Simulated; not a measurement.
# CH2BrF: ladder of basis sets, by script

How does the energy of CH2BrF converge with the basis? Aim: a ladder of basis sets, for CH2BrF, run from a script.

All numbers are computed with an electronic-structure code, driven from Python. The levels of theory stand in the script.

## 1. Starting point

Bond lengths: F1–C2 1.339 Å, C2–Br3 1.965 Å, C2–H4 1.135 Å, C2–H5 1.077 Å. Angles: F1–C2–Br3 112.9°, F1–C2–H4 104.2°, F1–C2–H5 109.2°, Br3–C2–H4 111.4°, Br3–C2–H5 108.5°, H4–C2–H5 110.7°.

The script holds or builds the structure itself.

## 2. The code

Contents of basis_ch2brf.py:

```python
"""Basis-set convergence for CH2BrF."""

import warnings

import dft as az

GEOMETRY = """
F     0.70670    1.13910    0.16050
C     0.11990   -0.06190    0.07580
Br   -1.60590   -0.00420   -0.86300
H     0.87340   -0.70090   -0.48300
H    -0.04420   -0.44580    1.06830
"""


def main() -> None:
    warnings.simplefilter("ignore", az.DeckWarning)

    molecule = az.Crystal.molecule()
    for line in GEOMETRY.strip().splitlines():
        symbol, *xyz = line.split()
        molecule = molecule.atom(symbol, [float(v) for v in xyz])

    model = (
        molecule.calculation()
        .functional("B3LYP")
        .scf(lower_state_search="light")
    )

    energies = {}
    for basis in ["def2-SVP", "def2-SVPD", "def2-TZVP", "def2-TZVPP"]:
        rep = model.basis(gaussian=basis).run(threads=1, pin="off").report
        size = rep["n_frozen"] + rep["n_occupied"][0] + rep["n_virtual"][0]
        energies[basis] = (rep["reference_energy_ev"] / 27.211386246, rep["free_energy_ev"] / 27.211386246)
        print(f"{basis:14s} {size:4d} orbitals  reference {energies[basis][0]:14.6f} Ha  total {energies[basis][1]:14.6f} Ha")

    last = energies["def2-TZVPP"][1]
    for basis, (_, total) in energies.items():
        print(f"{basis:14s} lies {27.211386 * (total - last):9.4f} eV above def2-TZVPP")


if __name__ == "__main__":
    main()
```

## 3. The input behind the calls

The package turns the script's settings into the engine's input (first run):

```yaml
crystal:
  periodic: [false, false, false]
  atoms:
    - { symbol: F, position_ang: [0.7067, 1.1391, 0.1605] }
    - { symbol: C, position_ang: [0.1199, -0.0619, 0.0758] }
    - { symbol: Br, position_ang: [-1.6059, -0.0042, -0.863] }
    - { symbol: H, position_ang: [0.8734, -0.7009, -0.483] }
    - { symbol: H, position_ang: [-0.0442, -0.4458, 1.0683] }
basis:
  gaussian:
    orbitals: def2-SVP
hamiltonian:
  xc: b3lyp
scf:
  lower_state_search: light
```

## 4. The run

The run is started by

```
$ python basis_ch2brf.py
```

What it wrote:

```text
def2-SVP         70 orbitals  reference   -2712.897784 Ha  total   -2712.897784 Ha
def2-SVPD       100 orbitals  reference   -2712.916811 Ha  total   -2712.916811 Ha
def2-TZVP       122 orbitals  reference   -2713.384684 Ha  total   -2713.384684 Ha
def2-TZVPP      138 orbitals  reference   -2713.385563 Ha  total   -2713.385563 Ha
def2-SVP       lies   13.2731 eV above def2-TZVPP
def2-SVPD      lies   12.7554 eV above def2-TZVPP
def2-TZVP      lies    0.0239 eV above def2-TZVPP
def2-TZVPP     lies    0.0000 eV above def2-TZVPP
```

Run time: 9.5 s. Hardware: 1 thread of Arm Neoverse V2, shared host; peak memory 0.3 GiB.

## 5. Inputs of later runs

The engine's inputs for the other runs:

Run 2, against run 1:

```diff
@@ -11 +11 @@
-    orbitals: def2-SVP
+    orbitals: def2-SVPD
```

Run 3, against run 1:

```diff
@@ -11 +11 @@
-    orbitals: def2-SVP
+    orbitals: def2-TZVP
```

Run 4, against run 1:

```diff
@@ -11 +11 @@
-    orbitals: def2-SVP
+    orbitals: def2-TZVPP
```

## 6. What each run gave

From the records of these 4 runs:

```tsv
run	basis	energy (eV)	SCF cycles	CPU time (s)
1	def2-SVP	-73821.7094	16	1.4
2	def2-SVPD	-73822.2272	16	2.5
3	def2-TZVP	-73834.9587	16	2.4
4	def2-TZVPP	-73834.9826	16	2.8
```

## 7. What came out

| quantity | value |
| --- | --- |
| runs compared | 4 |
| change of the total from set to set | -0.518, -12.731, -0.024 eV |

Against def2-SVP: def2-SVPD -19.0 mHa, def2-TZVP -486.9 mHa and def2-TZVPP -487.8 mHa. The last step alone is -0.88 mHa (these two sets differ little on atoms other than hydrogen). From the first set to the last the time grows from 1.4 to 2.8 s. Caveats:
- The geometry is a force-field or estimated start, not a minimum of this method, and the last set is no limit. Much of the fall in a total is atomic energy, which cancels in bond and reaction energies.
- b3lyp holds the VWN-RPA fit, as in Gaussian; the form of ORCA and Turbomole is b3lyp5.
